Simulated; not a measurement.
# NiPt3: one candidate of a structure search

Where does this trial cell of NiPt3 go when cell and atoms are let free?

Computed with an electronic-structure code (DFT PBE, scalar-relativistic, plane waves, PAW, unless a step's input says otherwise).

1 further run of the same task is left out (it didn't finish).

**1. The structure to begin with**

The structure is cubic, space group Im-3m (No. 229). The conventional cell has a = 4.976 Å, b = 4.976 Å, c = 4.976 Å, α = 90.00°, β = 90.00°, γ = 90.00°. Around Ni (site symmetry m-3m) lie 6 Pt at 2.49 Å. Pt (site symmetry 4/mmm) is surrounded by 2 Ni at 2.49 Å and 4 Pt at 2.49 Å.

Structure file:

```
Ni Pt
1.0
    -2.48819    2.48819    2.48819
     2.48819   -2.48819    2.48819
     2.48819    2.48819   -2.48819
Ni Pt
1 3
Direct
  0.00000 0.00000 0.00000
  0.00000 0.50000 0.50000
  0.50000 0.00000 0.50000
  0.50000 0.50000 0.00000
```

Recipe of the guess: random cell by space group and Wyckoff sites (Im-3m, No. 229). The dimensions are guesses.

**2. The guess as it stands, on a coarse mesh**

input.yaml

```yaml
crystal:
  lattice:
    - [-2.48819109, 2.48819109, 2.48819109]
    - [2.48819109, -2.48819109, 2.48819109]
    - [2.48819109, 2.48819109, -2.48819109]
  atoms:
    - { symbol: Ni, position: [0.0, 0.0, 0.0], spin: 2.0 }
    - { symbol: Pt, position: [0.0, 0.5, 0.5] }
    - { symbol: Pt, position: [0.5, 0.0, 0.5] }
    - { symbol: Pt, position: [0.5, 0.5, 0.0] }
basis:
  ecutwfc: 420
kpoints:
  mp_grid: { grid: [6, 6, 6] }
hamiltonian:
  xc: pbe
scf:
  occupations: { method: gaussian, width: 0.1 }
  lower_state_search: "off"
output:
  forces: true
  stress: true
  eigenvalues: true
  populations: true
magnetization:
  spin_polarized: true
```

On the command line:

```
$ dft run input.yaml --threads 1 --pin off --max-ram 2560MiB --backend cpu --events-out ev --progress --plain --runs-dir out
```

The log of the run, shortened:

```text
Warning: RAYON_NUM_THREADS=1 ignored (pool sized by the plan → 1); use --threads N
[...]
Pseudopotentials: kind: paw
Pseudopotential: Ni, paw, valence charge 18, recommended cutoff 420 eV (normal), Ni.paw
Pseudopotential: Pt, paw, valence charge 18, recommended cutoff 420 eV (normal), Pt.paw
Functional definition: PBE
[...]
Crystal: 4 atoms, lattice volume = 61.619 Å³
Basis set: ecut = 420 eV, 1205 PW (Γ), exchange–correlation on 60×60×60 points (8 copies of the dense FFT grid, shifted against one another)
Bands: 45, of which v1, the nominal top of the filled ones, is band 36 counted from 1 (35 counted from 0)
Symmetry: 48 space group operations
Space group: Im-3m (ITA 229), of the structure as read, at distance tolerance 3.9e-5 Å
Magnetic group: BNS 229.140 (UNI 1642), of the structure as read, at distance tolerance 3.9e-5 Å
k-points: 16 of 216
[...]
Starting moments: Σ|m| = 2 μB on 1 of 4 sites
[...]
SCF iter   1: F=—  HF=-43409.705797 eV  |F-HF|=—  |Δ(HF+E_count)|=         —  Δρ=2.05e-1 (↑5.34e-2 ↓2.05e-1)  dr2=3.12e1  dr2_m=6.22e0  M=0.316 μB ∫|m|=0.355 μB  β_m=0.30  ethr=3.10e-3  ⟨swp⟩=5.7  Hψ=4738  notcnv=0  defer=13
[...]
spin=Collinear: Kerker preconditioning applied to the charge; magnetization (m = ρ↑ − ρ↓) channel mixes plain (no charge-response kernel on spin).
[...]
spin-set hold released at iteration 7 (the charge has settled, or the pull on large starting moments outlasts its swing): the magnetisation degrees of freedom join the quasi-Newton model from the next iteration; the mixer history was flushed
[...]
SCF iter  20: F=-43406.370490 eV  HF=-43406.370490 eV  |F-HF|=4.58e-10  |Δ(HF+E_count)|=  1.09e-10  Δρ=6.13e-7 (↑3.88e-7 ↓6.13e-7)  dr2=5.63e-10  dr2_m=1.42e-11  M=-0.000 μB ∫|m|=0.000 μB  ethr=1.24e-11  ⟨swp⟩=1.6  Hψ=3275  notcnv=0
WARN: the starting moments were not kept: the SCF closed with an absolute magnetisation of 9.6e-6 μB, where they sum to 2 μB in size (1 site). That is at most 0.1 of that sum. Measured as dr2_m measures the in/out step, that magnetisation stands 6.6e-11 eV from none, at or under the [...]
SCF converged after 20 iterations
Magnetization: -0.0000 μB (36.0000 up, 36.0000 down)
Absolute magnetization: 0.0000 μB (∫|ρ↑−ρ↓|, with the PAW one-centre terms)
Spin contamination: 0.0000 ħ² per cell (⟨S²⟩ above its minimum at these occupations)
Per-site moments (μB) at R_I (Å): [(-4.635477919344108e-6, 1.026378824625), (-1.2450277373205663e-6, 1.026378824625), (-1.2450277371644193e-6, 1.026378824625), (-1.2450277373621878e-6, 1.026378824625)]
Free energy (F): -43406.370490 eV
[...]
E sigma→0 (E₀):  -43406.359071 eV
Entropy (-TS):   -0.022837 eV (-5.709 meV/atom)
Fermi energy:    19.694854 eV
[...]
--- Forces (eV/Å), atoms counted from 1 ---
  atom   1  Ni    -0.00000000     0.00000000     0.00000000
  atom   2  Pt    -0.00000000    -0.00000000    -0.00000000
  atom   3  Pt     0.00000000     0.00000000     0.00000000
  atom   4  Pt     0.00000000    -0.00000000     0.00000000
[...]
--- Stress (GPa, compression-positive) ---
       20.802437      -0.000000       0.000000
        0.000000      20.802437      -0.000000
        0.000000      -0.000000      20.802437
  P = ⅓ Tr σ = 20.8024 GPa (208.024 kbar)
--- Band table (eV; the first three rows and the last of 32) ---
[...]
--- Löwdin populations: 4 sites ---
  site symbol       q [e]    m [muB]
     0     Ni     17.6247    -0.0000
     1     Pt     17.9609    -0.0000
     2     Pt     17.9609    -0.0000
     3     Pt     17.9609    -0.0000
  spilling = 0.006840 (of n_electrons = 72.000000)
```

Wall time 8.4 s (1 thread of Intel Xeon Platinum 8259CL at 2.50GHz (Skylake/Cascade Lake), shared host); peak memory 0.44 GiB.

Per atom:

| atom | Löwdin electrons |
| --- | --- |
| Ni1 | 17.62 |
| Pt2 | 17.96 |
| Pt3 | 17.96 |
| Pt4 | 17.96 |

The Löwdin counts miss 0.49 of the 72 electrons, which the atomic orbitals do not span, so they are no charges.

The probe gives pressure 20.8 GPa, largest force 0.00 eV/Å, gap on this mesh none (metal). A cheap, loose relaxation comes first.

**3. Rough relaxation on the coarse mesh**

Edit input.yaml of step 2 so:

```diff
@@ -26 +26,6 @@
   spin_polarized: true
+relax:
+  adjacent_minimum: "off"
+  f_tol: 0.04
+  max_steps: 70
+  cell: { stress_tol: 0.4 }
```

On the command line:

```
$ dft run input.yaml --threads 1 --pin off --max-ram 2560MiB --backend cpu --events-out ev --progress --plain --runs-dir out
```

The log of the run:

```text
Warning: RAYON_NUM_THREADS=1 ignored (pool sized by the plan → 1); use --threads N
Engine: dft, x86_64-unknown-linux-gnu
[... 4 set-up lines as earlier in the session ...]
  parameter kappa = 0.804
  parameter beta = 0.06672455060314922
  exchange = pbe_x(kappa = kappa, mu = beta*pi^2/3)
  correlation = pbe_c(beta = beta)
Crystal: 4 atoms, lattice volume = 61.619 Å³
Basis set: ecut = 420 eV, 1205 PW (Γ), exchange–correlation on 60×60×60 points (8 copies of the dense FFT grid, shifted against one another)
Bands: 45, of which v1, the nominal top of the filled ones, is band 36 counted from 1 (35 counted from 0)
[... 2 set-up lines as earlier in the session ...]
Magnetic group: BNS 229.140 (UNI 1642), of the structure as read, at distance tolerance 3.9e-5 Å
k-points: 16 of 216
Non-local potential: Ni, projectors of the file, l = 0: 3, l = 1: 2, l = 2: 3, l = 3: 1
Non-local potential: Pt, projectors of the file, l = 0: 3, l = 1: 2, l = 2: 2, l = 3: 1
PAW form: soft (Blöchl's): semilocal exchange-correlation on the pseudo side does not see the compensation charge
PAW one-centre angular grid: Ni, 590 points (default); XC on 64 Gauss nodes
PAW one-centre angular grid: Pt, 590 points (default); XC on 64 Gauss nodes
Initial density: superposition of atomic densities (chi_scale 0.1, normalization cell)
Starting moments: Σ|m| = 2 μB on 1 of 4 sites
Initial wavefunctions: pseudopotential atomic-orbital guess
Functional: x = pbe(κ = 0.804, μ = 0.2195149727645171), c = pbe(β = 0.06672455060314922)
SCF iter   1: F=—  HF=-43409.705797 eV  |F-HF|=—  |Δ(HF+E_count)|=         —  Δρ=2.05e-1 (↑5.34e-2 ↓2.05e-1)  dr2=3.12e1  dr2_m=6.22e0  M=0.316 μB ∫|m|=0.355 μB  β_m=0.30  ethr=3.10e-3  ⟨swp⟩=5.7  Hψ=4738  notcnv=0  defer=13
preconditioner: auto → Kerker (q_TF=auto, 2.800 Å⁻¹)  [metal: Δε(μ)=0.016 eV  Ē_g=9.319 eV  σ=0.100 eV  W_gap=0.09  n_scr=18 (ndim 8)  ℏωp=29.9 eV  f_vac=0.000  D(μ)=8.76/eV (n_scr^D=140)]
spin=Collinear: Kerker preconditioning applied to the charge; magnetization (m = ρ↑ − ρ↓) channel mixes plain (no charge-response kernel on spin).
SCF iter   2: F=—  HF=-43407.166345 eV  |F-HF|=—  |Δ(HF+E_count)|=    2.54e0  Δρ=1.04e-1 (↑1.04e-1 ↓6.35e-2)  dr2=1.03e1  dr2_m=3.18e-1  M=1.961 μB ∫|m|=1.984 μB  β_m=0.30  ethr=3.10e-3  ⟨swp⟩=3.4  Hψ=3268  notcnv=0  defer=80
SCF iter   3: F=—  HF=-43406.536772 eV  |F-HF|=—  |Δ(HF+E_count)|=   6.30e-1  Δρ=1.25e-1 (↑5.25e-2 ↓1.25e-1)  dr2=6.24e0  dr2_m=4.07e0  M=0.872 μB ∫|m|=0.912 μB  β_m=0.30  ethr=3.10e-3  ⟨swp⟩=2.2  Hψ=2954  notcnv=0  defer=74
SCF iter   4: F=—  HF=-43406.180536 eV  |F-HF|=—  |Δ(HF+E_count)|=   3.56e-1  Δρ=7.36e-2 (↑7.36e-2 ↓3.12e-2)  dr2=5.68e0  dr2_m=2.77e-1  M=2.012 μB ∫|m|=2.056 μB  β_m=0.30  ethr=3.10e-3  ⟨swp⟩=2.7  Hψ=2296  notcnv=0  defer=81
SCF iter   5: F=—  HF=-43406.011988 eV  |F-HF|=—  |Δ(HF+E_count)|=   1.69e-1  Δρ=9.07e-2 (↑5.05e-2 ↓9.07e-2)  dr2=1.09e0  dr2_m=2.80e0  M=1.196 μB ∫|m|=1.261 μB  β_m=0.30  ethr=3.10e-3  ⟨swp⟩=2.1  Hψ=1916  notcnv=0  defer=81
SCF iter   6: F=—  HF=-43405.957654 eV  |F-HF|=—  |Δ(HF+E_count)|=   5.43e-2  Δρ=5.61e-2 (↑5.61e-2 ↓4.70e-2)  dr2=5.30e-2  dr2_m=1.50e0  M=1.571 μB ∫|m|=1.639 μB  β_m=0.30  ethr=1.51e-3  ⟨swp⟩=2.0  Hψ=1684  notcnv=0  defer=81
SCF iter   7: F=—  HF=-43406.065132 eV  |F-HF|=—  |Δ(HF+E_count)|=   1.07e-1  Δρ=5.77e-2 (↑4.43e-2 ↓5.77e-2)  dr2=1.18e-1  dr2_m=1.47e0  M=1.300 μB ∫|m|=1.373 μB  β_m=0.30  ethr=7.37e-5  ⟨swp⟩=1.5  Hψ=1657  notcnv=0  defer=81
Mixer restart at iter 7: flushing history
spin-set hold released at iteration 7 (the charge has settled, or the pull on large starting moments outlasts its swing): the magnetisation degrees of freedom join the quasi-Newton model from the next iteration; the mixer history was flushed
SCF iter   8: F=—  HF=-43406.149634 eV  |F-HF|=—  |Δ(HF+E_count)|=   8.45e-2  Δρ=4.20e-2 (↑4.20e-2 ↓3.19e-2)  dr2=4.13e-2  dr2_m=7.71e-1  M=1.235 μB ∫|m|=1.317 μB  β_m=0.63  ethr=7.37e-5  ⟨swp⟩=2.0  Hψ=2192  notcnv=0  defer=81
SCF iter   9: F=—  HF=-43406.948023 eV  |F-HF|=—  |Δ(HF+E_count)|=   7.98e-1  Δρ=1.07e-1 (↑2.44e-2 ↓1.07e-1)  dr2=8.41e0  dr2_m=1.04e0  M=0.747 μB ∫|m|=0.795 μB  β_m=0.24  ethr=5.73e-5  ⟨swp⟩=2.9  Hψ=3105  notcnv=0  defer=83  recentre
SCF iter  10: F=—  HF=-43406.274093 eV  |F-HF|=—  |Δ(HF+E_count)|=   6.74e-1  Δρ=2.90e-2 (↑2.60e-2 ↓2.90e-2)  dr2=2.10e-2  dr2_m=4.25e-1  M=0.798 μB ∫|m|=0.888 μB  β_m=0.54  ethr=5.73e-5  ⟨swp⟩=2.7  Hψ=3108  notcnv=0  defer=83
SCF iter  11: F=—  HF=-43406.357790 eV  |F-HF|=—  |Δ(HF+E_count)|=   8.37e-2  Δρ=1.31e-2 (↑5.90e-3 ↓1.31e-2)  dr2=4.39e-2  dr2_m=4.88e-2  M=0.368 μB ∫|m|=0.424 μB  β_m=0.74  ethr=2.92e-5  ⟨swp⟩=2.0  Hψ=2573  notcnv=0  defer=83
SCF iter  12: F=—  HF=-43406.370641 eV  |F-HF|=—  |Δ(HF+E_count)|=   1.29e-2  Δρ=6.65e-3 (↑6.65e-3 ↓4.23e-3)  dr2=5.30e-2  dr2_m=2.83e-3  M=0.159 μB ∫|m|=0.183 μB  β_m=0.87  ethr=2.92e-5  ⟨swp⟩=1.6  Hψ=2015  notcnv=0  defer=83
SCF iter  13: F=—  HF=-43406.370642 eV  |F-HF|=—  |Δ(HF+E_count)|=   6.03e-7  Δρ=3.46e-3 (↑8.04e-4 ↓3.46e-3)  dr2=8.20e-3  dr2_m=1.26e-3  M=0.006 μB ∫|m|=0.041 μB  β_m=0.82  ethr=2.92e-5  ⟨swp⟩=1.5  Hψ=1615  notcnv=0  defer=83
SCF iter  14: F=—  HF=-43406.370962 eV  |F-HF|=—  |Δ(HF+E_count)|=   3.20e-4  Δρ=3.03e-3 (↑3.03e-3 ↓1.45e-3)  dr2=1.05e-2  dr2_m=3.88e-4  M=-0.006 μB ∫|m|=0.021 μB  β_m=0.91  ethr=1.14e-5  ⟨swp⟩=2.0  Hψ=1725  notcnv=0  defer=74
SCF iter  15: F=—  HF=-43406.370731 eV  |F-HF|=—  |Δ(HF+E_count)|=   2.31e-4  Δρ=1.53e-3 (↑1.53e-3 ↓1.29e-3)  dr2=4.38e-3  dr2_m=2.84e-5  M=0.004 μB ∫|m|=0.008 μB  β_m=0.95  ethr=1.14e-5  ⟨swp⟩=1.0  Hψ=1405  notcnv=0  defer=74
SCF iter  16: F=—  HF=-43406.370514 eV  |F-HF|=—  |Δ(HF+E_count)|=   2.16e-4  Δρ=5.29e-4 (↑4.42e-4 ↓5.29e-4)  dr2=4.90e-4  dr2_m=4.53e-6  M=0.004 μB ∫|m|=0.004 μB  β_m=0.60  ethr=6.09e-6  ⟨swp⟩=1.0  Hψ=1366  notcnv=0  defer=74
SCF iter  17: F=—  HF=-43406.370483 eV  |F-HF|=—  |Δ(HF+E_count)|=   3.12e-5  Δρ=5.52e-5 (↑5.52e-5 ↓2.09e-5)  dr2=1.35e-6  dr2_m=6.25e-7  M=0.001 μB ∫|m|=0.001 μB  β_m=0.80  ethr=6.81e-7  ⟨swp⟩=1.0  Hψ=1377  notcnv=0  defer=74
SCF iter  18: F=—  HF=-43406.370490 eV  |F-HF|=—  |Δ(HF+E_count)|=   6.94e-6  Δρ=1.63e-5 (↑1.63e-5 ↓8.31e-6)  dr2=2.85e-7  dr2_m=2.30e-8  M=0.000 μB ∫|m|=0.000 μB  β_m=0.90  ethr=1.87e-9  ⟨swp⟩=2.0  Hψ=1622  notcnv=0  defer=74
iter 19 did not close the SCF: its close was put off for a magnetic moment that had not settled (scf_convergence_deferred on its scf_iter line)
SCF iter  19: F=-43406.370490 eV  HF=-43406.370490 eV  |F-HF|=8.54e-9  |Δ(HF+E_count)|=   7.60e-9  Δρ=3.36e-6 (↑9.72e-7 ↓3.36e-6)  dr2=8.94e-9  dr2_m=1.02e-9  M=-0.000 μB ∫|m|=0.000 μB  β_m=0.89  ethr=1.39e-10  ⟨swp⟩=9.0  Hψ=5230  notcnv=0
iter 20 did not close the SCF: its close was put off until two iterations running show no level that it waits for move by more than its bar (scf_convergence_deferred on its scf_iter line)
SCF iter  20: F=-43406.370490 eV  HF=-43406.370490 eV  |F-HF|=4.58e-10  |Δ(HF+E_count)|=  1.09e-10  Δρ=6.13e-7 (↑3.88e-7 ↓6.13e-7)  dr2=5.63e-10  dr2_m=1.42e-11  M=-0.000 μB ∫|m|=0.000 μB  β_m=0.95  ethr=1.24e-11  ⟨swp⟩=1.6  Hψ=3275  notcnv=0
SCF iter  21: F=-43406.370490 eV  HF=-43406.370490 eV  |F-HF|=7.28e-12  |Δ(HF+E_count)|=  7.28e-12  Δρ=1.34e-7 (↑1.32e-7 ↓1.34e-7)  dr2=3.66e-11  dr2_m=1.03e-13  M=-0.000 μB ∫|m|=0.000 μB  ethr=1.00e-12  ⟨swp⟩=1.0  Hψ=2938  notcnv=0
WARN: the starting moments were not kept: the SCF closed with an absolute magnetisation of 4.2e-7 μB, where they sum to 2 μB in size (1 site). That is at most 0.1 of that sum. Measured as dr2_m measures the in/out step, that magnetisation stands 3.9e-14 eV from none, at or under the dr2_threshold of 1.0e-7 eV: it is no larger than a step whose dr2_m would equal this threshold. The system may hold no moment; this SCF shows only that its start led to no more than that. To try another start: raise the starting moments (crystal.atoms[].spin, magnetization.per_species, magnetization.initial_magnetization, or on a non-collinear deck that types none of these the spinor_matrix: blocks that start its atoms; where the total moment is fixed, keep their sum and leave initial_magnetization as it is; typed ones take the place of any that the run laid by itself, positive ones on a crystal's lanthanoids without a Hubbard term where scf.initial_density.shell_occupations: [] is typed) or, if the notice of its spin-set hold's release reads "site moments contracting" or "site moments show no strong build", lengthen the hold (scf.mixing.spin_hold: { on: { confirm: 4 } }). Each may lead to a state that holds a moment. A second SCF, from the converged charge density, with the starting moments and any scf.initial_density.shell_occupations laid on it anew, would have followed, and was not run: the deck does not ask for one (magnetization.retry_lost_moments is false, the default). To let it run, set magnetization.retry_lost_moments: true and run the deck again, where that key's refused combinations let it; where memory then withholds it, that run's warning says so.
SCF 1 converged in 21 iterations: F = -43406.370490 eV  dr2 = 3.66e-11
relax step   1: F+E_penalty+E_count = -43406.37049005 eV  Δ(F+E_penalty+E_count) = +0.000e0 eV  max|allowed force component| = 3.033e-29 eV/Å  Δτ_max = 0.0000 Å  P = +20.802 GPa  Ω = 61.619 Å³  (21 SCF iters, dr2 threshold 1.00e-7 eV, accepted)
[... 26 lines left out ...]
relax step   2: F+E_penalty+E_count = -43406.64741758 eV  Δ(F+E_penalty+E_count) = -2.769e-1 eV  max|allowed force component| = 3.059e-29 eV/Å  Δτ_max = 0.0000 Å  P = -7.109 GPa  Ω = 70.748 Å³  energy of the carried Pulay correction = -4.260e-3 eV  (15 SCF iters, dr2 threshold 4.00e-7 eV, accepted)
[... 21 lines left out ...]
relax step   3: F+E_penalty+E_count = -43406.71877815 eV  Δ(F+E_penalty+E_count) = -7.136e-2 eV  max|allowed force component| = 3.185e-29 eV/Å  Δτ_max = 0.0000 Å  P = -1.421 GPa  Ω = 68.176 Å³  energy of the carried Pulay correction = -3.120e-3 eV  (12 SCF iters, dr2 threshold 4.00e-7 eV, accepted)
[... 18 lines left out ...]
relax step   4: F+E_penalty+E_count = -43406.72152370 eV  Δ(F+E_penalty+E_count) = -2.746e-3 eV  max|allowed force component| = 1.452e-28 eV/Å  Δτ_max = 0.0000 Å  P = -0.044 GPa  Ω = 67.633 Å³  energy of the carried Pulay correction = -2.874e-3 eV  (10 SCF iters, dr2 threshold 4.00e-7 eV, accepted)
[... 13 lines left out ...]
relax step   5: F+E_penalty+E_count = -43406.72372614 eV  Δ(F+E_penalty+E_count) = -2.202e-3 eV  max|allowed force component| = 1.438e-28 eV/Å  Δτ_max = 0.0000 Å  P = -0.069 GPa  Ω = 67.633 Å³  stress off target by 6.92e-2 GPa  SCF on the basis re-selected at this cell (its energy is not comparable with the rows above)  (7 SCF iters)
basis re-selected at this cell: Δ(F+E_penalty+E_count) = -2.202e-3 eV, ΔP = -0.026 GPa vs the last step (what re-selecting the basis moved, of the pressure what is left beyond the Pulay correction that the steps carried, after the strain that the cell walked since its last selection, with what the two solves' SCF thresholds leave and, on support functions, any second-order correction that the steps lacked; it is no measure of the basis error at this ecutwfc). This SCF's stress stands 6.92e-2 GPa from its target on what of the cell is left free (relax.cell.stress_tol is 4.00e-1 GPa) and its largest allowed force component is 1.44e-28 eV/Å (relax.f_tol is 4.00e-2 eV/Å): within both
SCF converged after 7 iterations
Magnetization: 0.0000 μB (36.0000 up, 36.0000 down)
Absolute magnetization: 0.0000 μB (∫|ρ↑−ρ↓|, with the PAW one-centre terms)
Spin contamination: 0.0000 ħ² per cell (⟨S²⟩ above its minimum at these occupations)
Per-site moments (μB) at R_I (Å): [(2.948627909400673e-6, 1.0587427548109438), (8.944834630612483e-7, 1.0587427548109438), (8.944834631097009e-7, 1.0587427548109438), (8.944834631891215e-7, 1.0587427548109438)]
Free energy (F): -43406.723726 eV
Harris-Foulkes:  -43406.723726 eV  (|F-HF|=8.73e-11)
Internal energy: -43406.696426 eV  (E = F + TS)
E sigma→0 (E₀):  -43406.710076 eV
Entropy (-TS):   -0.027300 eV (-6.825 meV/atom)
Fermi energy:    17.326704 eV
--- Per-component energies (eV) ---
  E_band       = -968.664432
  E_kinetic    = 2194.038199
  E_local      = -9336.807729  (includes V_loc(G=0)·N_el)
  E_nonlocal   = 1241.032242
  E_hartree    = 3674.037668
  E_xc         = -867.152788
  E_vxc        = -1013.626926  (∫ρ·V_xc dr)
  E_paw        = -29996.941429  (= ΣΔE_a)
  E_vpaw       = -1401.377724  (= ΣTr[D̂ρ^β])
  E_aug_tail   = 0.001150  (compensation charges beyond the density's cutoff)
  E_ewald      = -10314.903740
  E_smearing   = -0.027300  (= −TS)
  E_closure    = 0.000000  (closes the sum)
  Σ components = -43406.723726   (vs F -43406.723726, Δ=0.00e0)
--- Forces (eV/Å), atoms counted from 1 ---
  atom   1  Ni    -0.00000000     0.00000000     0.00000000
  atom   2  Pt     0.00000000    -0.00000000    -0.00000000
  atom   3  Pt     0.00000000    -0.00000000    -0.00000000
  atom   4  Pt     0.00000000    -0.00000000     0.00000000
  max |Σ_I F_I| component: 5.13e-28 eV/Å
--- Stress (GPa, compression-positive) ---
       -0.069214       0.000000       0.000000
       -0.000000      -0.069214       0.000000
        0.000000       0.000000      -0.069214
  P = ⅓ Tr σ = -0.0692 GPa (-0.692 kbar)
--- Band table (eV; the first three rows and the last of 32) ---
  k-point 0 ↑: bands = ["-85.4086", "-80.6373", "-80.5875", "-80.5875", "-45.8142", "-45.8142", "-45.8142", "-35.1431", "-35.1431", "-35.1431", "-34.7641", "-34.7641", "-34.7641", "-34.5853", "-34.5853", "-34.5853", "9.1536", "11.8380", "11.8380", "11.9391", "11.9391", "11.9391", "12.9751", "14.2028", "14.2028", "16.1102", "16.1102", "16.1102", "16.3573", "16.3573", "16.3573", "17.6405", "17.6405", "17.6405", "18.4469", "18.4469", "19.7559", "21.6759", "21.6759", "21.6759", "22.3714", "22.3714", "22.3714", "27.0372", "27.0372"]
[... 3 lines left out ...]
--- Relaxed structure (4 steps of the walk, 4 accepted, 1 SCFs on fresh bases) ---
  F+E_penalty+E_count = -43406.72372614 eV   max|allowed force component| = 1.438e-28 eV/Å   (the final SCF, on the basis selected at the relaxed cell)
  cell:  # Å, volume = 67.6331 Å³
    - [-2.566649102571985, 2.566649102571985, 2.566649102571985]
    - [2.566649102571985, -2.566649102571985, 2.566649102571985]
    - [2.566649102571985, 2.566649102571985, -2.566649102571985]
  atoms:
    - { symbol: Ni, position: [-4.0313966107091804e-36, 2.9429195257913776e-35, 1.8141284747925398e-35] }
    - { symbol: Pt, position: [-3.736849138955125e-34, 0.49999999999999994, 0.49999999999999994] }
    - { symbol: Pt, position: [0.49999999999999994, 5.398882879625731e-35, 0.49999999999999994] }
    - { symbol: Pt, position: [0.49999999999999994, 0.49999999999999994, -3.800004008031672e-34] }
--- Löwdin populations: 4 sites ---
  site symbol       q [e]    m [muB]
     0     Ni     17.5987     0.0000
     1     Pt     17.9754     0.0000
     2     Pt     17.9754     0.0000
     3     Pt     17.9754     0.0000
  spilling = 0.006597 (of n_electrons = 72.000000)
```

Wall time 32 s (1 thread of Intel Xeon Platinum 8259CL at 2.50GHz (Skylake/Cascade Lake), shared host); peak memory 0.45 GiB.

Step by step:

```csv
step,E - E(step 1) (eV/cell),largest force component (eV/Å),pressure (GPa),volume (Å³)
1,0.0000,0.0000,20.80,61.62
2,-0.2769,0.0000,-7.11,70.75
3,-0.3483,0.0000,-1.42,68.18
4,-0.3510,0.0000,-0.04,67.63
5,-0.3532,0.0000,-0.07,67.63
```

Step 1 is the start. Step 5 repeats the geometry before it on a plane-wave basis chosen anew for that cell, so its energy need not be comparable with the rows above.

Lengths and angles in the start's conventional setting:

|  | before | after | change |
| --- | --- | --- | --- |
| a (Å) | 4.976 | 5.133 | +3.2 % |
| b (Å) | 4.976 | 5.133 | +3.2 % |
| c (Å) | 4.976 | 5.133 | +3.2 % |
| volume (Å³/atom) | 15.40 | 16.91 | +9.8 % |
| shortest distance (Å) | 2.488 | 2.567 | +3.2 % |
| space group (0.01 Å) | Im-3m | Im-3m | same |

Forces and stress were held to the start's 48 operations: a distortion of lower symmetry was not tested.

Site by site:

| atom | Löwdin electrons |
| --- | --- |
| Ni1 | 17.60 |
| Pt2 | 17.98 |
| Pt3 | 17.98 |
| Pt4 | 17.98 |

The Löwdin counts miss 0.48 of the 72 electrons, which the atomic orbitals do not span, so they are no charges.

(Continued in part 2 of 2.)
